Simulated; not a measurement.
# FeGe3O8: the cost of one run

Program: an electronic-structure code. Level of theory: DFT PBE+U, PAW, plane waves, scalar-relativistic; U − J = 2.5 eV on Fe d. These are calculated values, not measurements.

## 1. The system as given

The structure is orthorhombic, space group Cmmm (No. 65). The conventional cell has a = 6.215 Å, b = 6.215 Å, c = 5.720 Å, α = 90.00°, β = 90.00°, γ = 90.00°. Around Fe (site symmetry mmm) lie 6 O at 1.87 to 1.91 Å. Ge (site symmetry mmm) has 6 O at 1.87 to 1.91 Å as nearest neighbours. Ge (site symmetry mm2) has 6 O at 1.87 to 1.91 Å as nearest neighbours. Around O (site symmetry m2m) lie 2 Ge at 1.87 Å and 1 Fe at 1.91 Å. O (site symmetry m2m) has 3 Ge at 1.87 to 1.91 Å as nearest neighbours. O (site symmetry m) has 1 Fe at 1.87 Å and 2 Ge at 1.87 to 1.91 Å as nearest neighbours.

Structure file:

```
Fe Ge O
1.0
     4.39500    0.00000    0.00000
     0.00000    4.39500    0.00000
     0.00000    0.00000    5.72000
Fe Ge O
1 3 8
Cartesian
  0.0000 0.0000 0.0000
  0.0000 0.0000 2.8600
  2.1975 2.1975 1.4300
  2.1975 2.1975 4.2900
  1.3493 1.3493 0.0000
  1.3493 1.3493 2.8600
  0.8482 3.5468 1.4300
  0.8482 3.5468 4.2900
  3.0457 3.0457 0.0000
  3.0457 3.0457 2.8600
  3.5468 0.8482 1.4300
  3.5468 0.8482 4.2900
```

Labels such as O12 number the atoms in the order of the input file.

Planned first: usual moment, plain SCF; no spin polarisation; spin on, no moments given (the program may seed its own), plain SCF. What is tried next depends on their ends.

A plain SCF has the search for lower states switched off and ends at the first converged state. 

The total moment includes the space between the atomic spheres.

## 2. Usual moment, plain SCF

input.yaml

```yaml
crystal:
  lattice:
    - [4.395, 0.0, 0.0]
    - [0.0, 4.395, 0.0]
    - [0.0, 0.0, 5.72]
  atoms:
    - { symbol: Fe, position: [0.0, 0.0, 0.0], spin: 4.0 }
    - { symbol: Ge, position: [0.0, 0.0, 0.5] }
    - { symbol: Ge, position: [0.5, 0.5, 0.25] }
    - { symbol: Ge, position: [0.5, 0.5, 0.75] }
    - { symbol: O, position: [0.307, 0.307, 0.0] }
    - { symbol: O, position: [0.307, 0.307, 0.5] }
    - { symbol: O, position: [0.193, 0.807, 0.25] }
    - { symbol: O, position: [0.193, 0.807, 0.75] }
    - { symbol: O, position: [0.693, 0.693, 0.0] }
    - { symbol: O, position: [0.693, 0.693, 0.5] }
    - { symbol: O, position: [0.807, 0.193, 0.25] }
    - { symbol: O, position: [0.807, 0.193, 0.75] }
magnetization:
  spin_polarized: true
hamiltonian:
  xc: pbe
  pseudopotentials: { kind: paw }
  hubbard: { sites: [{ species: Fe, l: d, u_eff: 2.5 }] }
basis:
  ecutwfc: 420
kpoints:
  mp_grid: { grid: [3, 3, 2] }
scf:
  occupations: { method: fermi_dirac, width: 0.02 }
  lower_state_search: "off"
output:
  forces: true
  stress: true
```

The run is started by

```bash
$ dft run input.yaml --threads 4 --pin off --max-ram 9216MiB --backend cpu --events-out ev --progress --plain --runs-dir out
```

**Question.** How long does this run take on 4 threads of Arm Neoverse V2, shared host, and how much memory does it need?

About 3.4 s, with a peak of 0.56 GiB.
